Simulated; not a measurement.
# Al2Cl: properties of a relaxed candidate

Aim: for this structure of Al2Cl, see whether it has a gap, which orbitals make up the states near it and how charge is shared.

Computed with an electronic-structure code (DFT PBE, scalar-relativistic, plane waves, PAW, unless a step's input says otherwise).

1 further run of the same task is left out (set aside as unsound or not needed).

## Step 1: The structure to begin with

It takes space group P4/mmm (No. 123, tetragonal). Conventional cell: a = 3.058 Å, b = 3.058 Å, c = 6.925 Å, α = 90.00°, β = 90.00°, γ = 90.00°. Around Al (site symmetry 4mm) lie 5 Al at 2.77 to 3.06 Å and 4 Cl at 3.00 Å. Cl (site symmetry 4/mmm) is surrounded by 8 Al at 3.00 Å and 4 Cl at 3.06 Å.

Structure file:

```cif
data_structure
_symmetry_space_group_name_H-M 'P 1'
_symmetry_Int_Tables_number 1
_cell_length_a 3.0579
_cell_length_b 3.0579
_cell_length_c 6.9249
_cell_angle_alpha 90.000
_cell_angle_beta 90.000
_cell_angle_gamma 90.000
_cell_volume 64.75
loop_
_atom_site_label
_atom_site_type_symbol
_atom_site_fract_x
_atom_site_fract_y
_atom_site_fract_z
_atom_site_occupancy
Al1 Al 0.50000 0.50000 0.29968 1
Al2 Al 0.50000 0.50000 0.70032 1
Cl1 Cl 0.00000 0.00000 0.00000 1
```

The cell was relaxed beforehand at this level, from a database cell with other species swapped in; it is a trial structure. At a tolerance of 0.05 Å it has space group P4/mmm (No. 123); it has 21.58 Å³/atom, an uncorrected energy of +0.13 eV/atom over the elements.

## Step 2: Bands, states and charges

The input, input.yaml:

```yaml
crystal:
  lattice:
    - [3.0578881363, 0.0, 0.0]
    - [0.0, 3.0578881363, 0.0]
    - [0.0, 0.0, 6.9248945074]
  atoms:
    - { symbol: Al, position: [0.5, 0.5, 0.2996766311] }
    - { symbol: Al, position: [0.5, 0.5, 0.7003233689] }
    - { symbol: Cl, position: [0.0, 0.0, 0.0] }
basis:
  ecutwfc: 420
kpoints:
  mp_grid: { grid: [16, 16, 8] }
  band_path:
    path:
      - [[0.0, 0.0, 0.0], [0.0, 0.5, 0.0], [0.5, 0.5, 0.0], [0.0, 0.0, 0.0], [0.0, 0.0, 0.5], [0.0, 0.5, 0.5], [0.5, 0.5, 0.5], [0.0, 0.0, 0.5]]
      - [[0.0, 0.5, 0.0], [0.0, 0.5, 0.5]]
      - [[0.5, 0.5, 0.0], [0.5, 0.5, 0.5]]
    npoints: 14
hamiltonian:
  xc: pbe
scf:
  occupations: { method: gaussian, width: 0.1 }
  n_extra_bands: 7
output:
  forces: true
  stress: true
  eigenvalues: true
  populations: true
  dos: { projected: true, de: 0.02, nscf_kmesh: { grid: [20, 20, 10] } }
  bader: true
```

On the command line:

```
$ dft run input.yaml --threads 1 --pin off --max-ram 2560MiB --backend cpu --events-out ev --progress --plain --runs-dir out
```

Log:

```text
Warning: RAYON_NUM_THREADS=1 ignored (pool sized by the plan → 1); use --threads N
scf.n_extra_bands = 7 over 7 filled bands (N_el = 13.0): the run solves 14 bands
Engine: dft, x86_64-unknown-linux-gnu
Pseudopotentials: kind: paw
Pseudopotential: Al, paw, valence charge 3, recommended cutoff 420 eV (normal), Al.paw
Pseudopotential: Cl, paw, valence charge 7, recommended cutoff 420 eV (normal), Cl.paw
Functional definition: PBE
  parameter kappa = 0.804
  parameter beta = 0.06672455060314922
  exchange = pbe_x(kappa = kappa, mu = beta*pi^2/3)
  correlation = pbe_c(beta = beta)
Crystal: 3 atoms, lattice volume = 64.752 Å³
Basis set: ecut = 420 eV, 1271 PW (Γ), exchange–correlation on 48×48×96 points (8 copies of the dense FFT grid, shifted against one another)
Bands: 14, of which v1, the nominal top of the filled ones, is band 7 counted from 1 (6 counted from 0)
Symmetry: 16 space group operations
Space group: P4/mmm (ITA 123), of the structure as read, at distance tolerance 4.0e-5 Å
k-points: 225 of 2048
Non-local potential: Al, projectors of the file, l = 0: 2, l = 1: 2, l = 2: 1
Non-local potential: Cl, projectors of the file, l = 0: 2, l = 1: 2, l = 2: 2
PAW form: soft (Blöchl's): semilocal exchange-correlation on the pseudo side does not see the compensation charge
PAW one-centre angular grid: Al, 110 points (default); XC on 64 Gauss nodes
PAW one-centre angular grid: Cl, 110 points (default); XC on 64 Gauss nodes
Initial density: superposition of atomic densities (neutral atoms: chi_scale 0, normalization atom), corrected by the library's trained network
Initial wavefunctions: pseudopotential atomic-orbital guess
Functional: x = pbe(κ = 0.804, μ = 0.2195149727645171), c = pbe(β = 0.06672455060314922)
SCF iter   1: F=—  HF=-2154.067858 eV  |F-HF|=—  |Δ(HF+E_count)|=         —  Δρ=2.93e-3  dr2=2.57e-2  ethr=1.77e-3  ⟨swp⟩=5.5  Hψ=19742  notcnv=0
preconditioner: auto → none  [metal: Δε(μ)=0.015 eV  Ē_g=8.994 eV  σ=0.100 eV  W_gap=0.09  n_scr=8 (ndim 8)  ℏωp=15.3 eV  f_vac=0.000  D(μ)=0.85/eV (n_scr^D=2)  sad-step TF]
SCF iter   2: F=—  HF=-2154.066125 eV  |F-HF|=—  |Δ(HF+E_count)|=   1.73e-3  Δρ=2.10e-3  dr2=1.61e-2  ethr=1.97e-4  ⟨swp⟩=1.0  Hψ=4950  notcnv=0  defer=24
SCF iter   3: F=—  HF=-2154.063486 eV  |F-HF|=—  |Δ(HF+E_count)|=   2.64e-3  Δρ=1.30e-3  dr2=2.25e-3  ethr=1.24e-4  ⟨swp⟩=1.4  Hψ=2702  notcnv=0  defer=24
SCF iter   4: F=—  HF=-2154.062918 eV  |F-HF|=—  |Δ(HF+E_count)|=   5.69e-4  Δρ=3.23e-4  dr2=2.91e-4  ethr=1.73e-5  ⟨swp⟩=2.7  Hψ=4200  notcnv=0  defer=24
SCF iter   5: F=—  HF=-2154.062853 eV  |F-HF|=—  |Δ(HF+E_count)|=   6.44e-5  Δρ=1.47e-4  dr2=2.13e-5  ethr=2.24e-6  ⟨swp⟩=1.7  Hψ=2855  notcnv=0  defer=24
SCF iter   6: F=—  HF=-2154.062805 eV  |F-HF|=—  |Δ(HF+E_count)|=   4.80e-5  Δρ=2.67e-5  dr2=5.40e-7  ethr=1.64e-7  ⟨swp⟩=2.4  Hψ=4082  notcnv=0  defer=26
SCF iter   7: F=-2154.062805 eV  HF=-2154.062805 eV  |F-HF|=6.50e-10  |Δ(HF+E_count)|=   1.39e-7  Δρ=2.09e-6  dr2=3.15e-9  ethr=7.69e-10  ⟨swp⟩=8.1  Hψ=16714  notcnv=0
SCF 1 converged in 7 iterations: F = -2154.062805 eV  dr2 = 3.15e-9
NSCF: frozen V_eff on 129 k-points
NSCF: frozen V_eff on 396 k-points
SCF converged after 7 iterations
Free energy (F): -2154.062805 eV
Harris-Foulkes:  -2154.062805 eV  (|F-HF|=6.50e-10)
Internal energy: -2154.058533 eV  (E = F + TS)
E sigma→0 (E₀):  -2154.060669 eV
Entropy (-TS):   -0.004272 eV (-1.424 meV/atom)
Fermi energy:    5.515282 eV
--- Per-component energies (eV) ---
  E_band       = -3.526702
  E_kinetic    = 199.623463
  E_local      = -348.945784  (includes V_loc(G=0)·N_el)
  E_nonlocal   = 50.893786
  E_hartree    = 136.913218
  E_xc         = -183.256584
  E_vxc        = -175.493617  (∫ρ·V_xc dr)
  E_paw        = -1593.085760  (= ΣΔE_a)
  E_vpaw       = -3.430227  (= ΣTr[D̂ρ^β])
  E_aug_tail   = 0.000087  (compensation charges beyond the density's cutoff)
  E_ewald      = -416.200957
  E_smearing   = -0.004272  (= −TS)
  E_closure    = -0.000000  (closes the sum)
  Σ components = -2154.062805   (vs F -2154.062805, Δ=0.00e0)
--- Forces (eV/Å), atoms counted from 1 ---
  atom   1  Al     0.00000000     0.00000000     0.00208782
  atom   2  Al     0.00000000     0.00000000    -0.00208782
  atom   3  Cl    -0.00000000     0.00000000     0.00000000
  max |Σ_I F_I| component: 3.94e-31 eV/Å
--- Stress (GPa, compression-positive) ---
       -0.003691       0.000000       0.000000
        0.000000      -0.003691       0.000000
        0.000000       0.000000       0.031724
  P = ⅓ Tr σ = 0.0081 GPa (0.081 kbar)
--- Band table (eV; the first three rows and the last of 225) ---
  k-point 0: bands = ["-11.2925", "-2.1566", "-1.8325", "3.0805", "3.0805", "4.0794", "5.3235", "10.7425", "11.4259", "11.8797", "12.5339", "12.5339", "13.0291", "13.0291"]
  k-point 1: bands = ["-11.2921", "-2.4548", "-1.4239", "3.0807", "3.0807", "3.5036", "5.8934", "10.4767", "11.4650", "12.1571", "12.3497", "12.3497", "13.2906", "13.2906"]
  k-point 2: bands = ["-11.2910", "-2.7585", "-0.7902", "2.5823", "3.0812", "3.0812", "6.7913", "9.9438", "11.5774", "12.1140", "12.1140", "12.7328", "13.1167", "13.7402"]
  k-point 224: bands = ["-9.6407", "-0.1187", "-0.1187", "1.5347", "4.0831", "4.9184", "4.9184", "5.1484", "7.8584", "7.8584", "9.4352", "9.6127", "10.4192", "11.0625"]
--- Löwdin populations: 3 sites ---
  site symbol       q [e]
     0     Al      2.8466
     1     Al      2.8466
     2     Cl      7.1919
  spilling = 0.008841 (of n_electrons = 13.000000)
--- Bader charges: 3 sites ---
  site symbol  charge [e]  shift [e]
     0     Al      0.4089     0.0004
     1     Al      0.4089     0.0004
     2     Cl     -0.8177     0.0008
  estimated error of the sums over rays = 2.7e-4 e
```

Wall time 32 s (1 thread of Intel Xeon at 2.70GHz, shared host); peak memory 0.52 GiB.

By site:

```
atom  Löwdin electrons  Bader charge (e)  Bader volume (Å³)
 Al1              2.85             +0.41               21.2
 Al2              2.85             +0.41               21.2
 Cl3              7.19             -0.82               22.3
```

From bands.tsv, the levels nearest the Fermi level at the path's corners, in eV from the Fermi level:

```
point  band 4  band 5  band 6  band 7  band 8  band 9  band 10  band 11
    Γ   -2.44   -2.44   -1.44   -0.19    5.23    5.91     6.36     7.02
    X   -3.86   -2.76   -2.51   -1.87    1.52    3.33     5.25     5.84
    M   -3.96   -1.78    0.24    0.24    0.71    0.71     1.32     1.42
    Γ   -2.44   -2.44   -1.44   -0.19    5.23    5.91     6.36     7.02
    Z   -4.68   -2.43   -2.43    2.74    3.29    6.33     6.39     6.39
    R   -4.80   -1.87   -1.14   -0.64   -0.54    0.80     7.06     7.42
    A   -3.98   -1.43   -0.60   -0.60   -0.37    2.34     2.34     3.92
    Z   -4.68   -2.43   -2.43    2.74    3.29    6.33     6.39     6.39
    X   -3.86   -2.76   -2.51   -1.87    1.52    3.33     5.25     5.84
    R   -4.80   -1.87   -1.14   -0.64   -0.54    0.80     7.06     7.42
    M   -3.96   -1.78    0.24    0.24    0.71    0.71     1.32     1.42
    A   -3.98   -1.43   -0.60   -0.60   -0.37    2.34     2.34     3.92
```

States per cell in windows of 1 eV, from dos.tsv and pdos.tsv (zero at the Fermi level):

```
from  to  total  Al 3s  Al 3p  Cl 3p
  -8  -7   0.61   0.24   0.14   0.23
  -7  -6   1.57   0.43   0.34   0.76
  -6  -5   1.57   0.23   0.35   0.95
  -5  -4   1.78   0.26   0.44   1.05
  -4  -3   1.26   0.23   0.28   0.73
  -3  -2   1.59   0.35   0.25   0.96
  -2  -1   1.39   0.51   0.39   0.45
  -1   0   1.11   0.29   0.65   0.14
   0   1   0.96   0.13   0.69   0.07
   1   2   2.04   0.21   1.53   0.18
   2   3   1.65   0.23   1.15   0.18
   3   4   1.15   0.16   0.81   0.05
   4   5   1.28   0.09   0.84   0.05
```

The solved bands begin to run out at 5.5 eV, so nothing above is shown.

A further 2 or so states lie below the table's range.

## Step 3: Variant: preconditioner none, lower_state_search standard

The input, input.yaml:

```yaml
crystal:
  lattice:
    - [3.0578881363, 0.0, 0.0]
    - [0.0, 3.0578881363, 0.0]
    - [0.0, 0.0, 6.9248945074]
  atoms:
    - { symbol: Al, position: [0.5, 0.5, 0.2996766311] }
    - { symbol: Al, position: [0.5, 0.5, 0.7003233689] }
    - { symbol: Cl, position: [0.0, 0.0, 0.0] }
basis:
  ecutwfc: 420
kpoints:
  mp_grid: { grid: [16, 16, 8] }
hamiltonian:
  xc: pbe
scf:
  occupations: { method: gaussian, width: 0.1 }
  mixing: { preconditioner: none }
  lower_state_search: standard
output:
  forces: true
  eigenvalues: true
  stress: true
```

On the command line:

```
$ dft run input.yaml --threads 1 --pin off --max-ram 2560MiB --backend cpu --events-out ev --progress --plain --runs-dir out
```

Log:

```text
Warning: RAYON_NUM_THREADS=1 ignored (pool sized by the plan → 1); use --threads N
[... 9 set-up lines as earlier in the session ...]
Crystal: 3 atoms, lattice volume = 64.752 Å³
Basis set: ecut = 420 eV, 1271 PW (Γ), exchange–correlation on 48×48×96 points (8 copies of the dense FFT grid, shifted against one another)
Bands: 11, of which v1, the nominal top of the filled ones, is band 7 counted from 1 (6 counted from 0)
[... 2 set-up lines as earlier in the session ...]
k-points: 225 of 2048
[... 8 set-up lines as earlier in the session ...]
SCF iter   1: F=—  HF=-2154.067969 eV  |F-HF|=—  |Δ(HF+E_count)|=         —  Δρ=2.91e-3  dr2=2.60e-2  ethr=1.77e-3  ⟨swp⟩=5.4  Hψ=16926  notcnv=0
SCF iter   2: F=—  HF=-2154.068858 eV  |F-HF|=—  |Δ(HF+E_count)|=   8.88e-4  Δρ=3.09e-3  dr2=2.85e-2  ethr=2.00e-4  ⟨swp⟩=1.7  Hψ=4552  notcnv=0  defer=45
SCF iter   3: F=—  HF=-2154.062632 eV  |F-HF|=—  |Δ(HF+E_count)|=   6.23e-3  Δρ=8.59e-4  dr2=3.66e-4  ethr=2.00e-4  ⟨swp⟩=1.8  Hψ=2735  notcnv=0  defer=47
SCF iter   4: F=—  HF=-2154.062848 eV  |F-HF|=—  |Δ(HF+E_count)|=   2.16e-4  Δρ=1.21e-4  dr2=1.85e-5  ethr=2.81e-6  ⟨swp⟩=2.6  Hψ=4004  notcnv=0  defer=44
SCF iter   5: F=—  HF=-2154.062805 eV  |F-HF|=—  |Δ(HF+E_count)|=   4.28e-5  Δρ=3.83e-5  dr2=9.82e-7  ethr=1.43e-7  ⟨swp⟩=2.5  Hψ=3718  notcnv=0  defer=17
SCF iter   6: F=—  HF=-2154.062805 eV  |F-HF|=—  |Δ(HF+E_count)|=   3.86e-8  Δρ=1.07e-5  dr2=1.13e-7  ethr=7.69e-10  ⟨swp⟩=6.7  Hψ=13340  notcnv=0
SCF iter   7: F=-2154.062805 eV  HF=-2154.062805 eV  |F-HF|=4.90e-10  |Δ(HF+E_count)|=   3.01e-9  Δρ=2.05e-6  dr2=3.18e-9  ethr=7.69e-10  ⟨swp⟩=4.0  Hψ=7463  notcnv=0
SCF 1 converged in 7 iterations: F = -2154.062805 eV  dr2 = 3.18e-9
SCF converged after 7 iterations
Free energy (F): -2154.062805 eV
Harris-Foulkes:  -2154.062805 eV  (|F-HF|=4.90e-10)
Internal energy: -2154.058533 eV  (E = F + TS)
E sigma→0 (E₀):  -2154.060669 eV
Entropy (-TS):   -0.004272 eV (-1.424 meV/atom)
Fermi energy:    5.515281 eV
--- Per-component energies (eV) ---
  E_band       = -3.526619
  E_kinetic    = 199.623328
  E_local      = -348.945495  (includes V_loc(G=0)·N_el)
  E_nonlocal   = 50.893736
  E_hartree    = 136.913058
  E_xc         = -183.256540
  E_vxc        = -175.493564  (∫ρ·V_xc dr)
  E_paw        = -1593.085749  (= ΣΔE_a)
  E_vpaw       = -3.430262  (= ΣTr[D̂ρ^β])
  E_aug_tail   = 0.000087  (compensation charges beyond the density's cutoff)
  E_ewald      = -416.200957
  E_smearing   = -0.004272  (= −TS)
  E_closure    = 0.000000  (closes the sum)
  Σ components = -2154.062805   (vs F -2154.062805, Δ=0.00e0)
--- Forces (eV/Å), atoms counted from 1 ---
  atom   1  Al     0.00000000     0.00000000     0.00208067
  atom   2  Al     0.00000000     0.00000000    -0.00208067
  atom   3  Cl    -0.00000000    -0.00000000     0.00000000
  max |Σ_I F_I| component: 4.44e-31 eV/Å
--- Stress (GPa, compression-positive) ---
       -0.003741       0.000000       0.000000
        0.000000      -0.003741       0.000000
        0.000000       0.000000       0.031799
  P = ⅓ Tr σ = 0.0081 GPa (0.081 kbar)
--- Band table (eV; the first three rows and the last of 225) ---
  k-point 0: bands = ["-11.2925", "-2.1566", "-1.8325", "3.0805", "3.0805", "4.0794", "5.3235", "10.7425", "11.4259", "11.8797", "12.5339"]
  k-point 1: bands = ["-11.2921", "-2.4548", "-1.4239", "3.0807", "3.0807", "3.5036", "5.8934", "10.4767", "11.4650", "12.1571", "12.3497"]
  k-point 2: bands = ["-11.2910", "-2.7585", "-0.7902", "2.5823", "3.0812", "3.0812", "6.7913", "9.9438", "11.5774", "12.1140", "12.1140"]
  k-point 224: bands = ["-9.6406", "-0.1187", "-0.1187", "1.5347", "4.0832", "4.9184", "4.9184", "5.1484", "7.8584", "7.8584", "9.4352"]
```

Run time: 12 s. Hardware: 1 thread of Intel Xeon at 2.70GHz, shared host; peak memory 0.44 GiB.

```
    run     ending  energy change  pressure (GPa)  gap (eV)  force (eV/Å)  cycles  time
 step 2  converged              0             0.0      0.00          0.00       7  32 s
variant  converged   0.0 meV/atom             0.0      0.00          0.00       7  12 s
```

The changed input (mixing and search for lower states) leaves the energy the same to the digits printed.

## Step 4: What came out

| quantity | value |
| --- | --- |
| gap | none (metal) |
| states at the Fermi level | 0.78 per eV per cell |
| Bader charges | Al +0.41, Cl -0.82 e |

In words: Bands cross the Fermi level: a metal at this level of theory. Of the projected weight within 0.25 eV of the Fermi level, the largest part is Al 3p (70 %). Charge transfer between the atoms is moderate (Bader charges up to 0.8 e). The final runs have no spin polarisation, so no magnetic state was tried and one may lie lower.
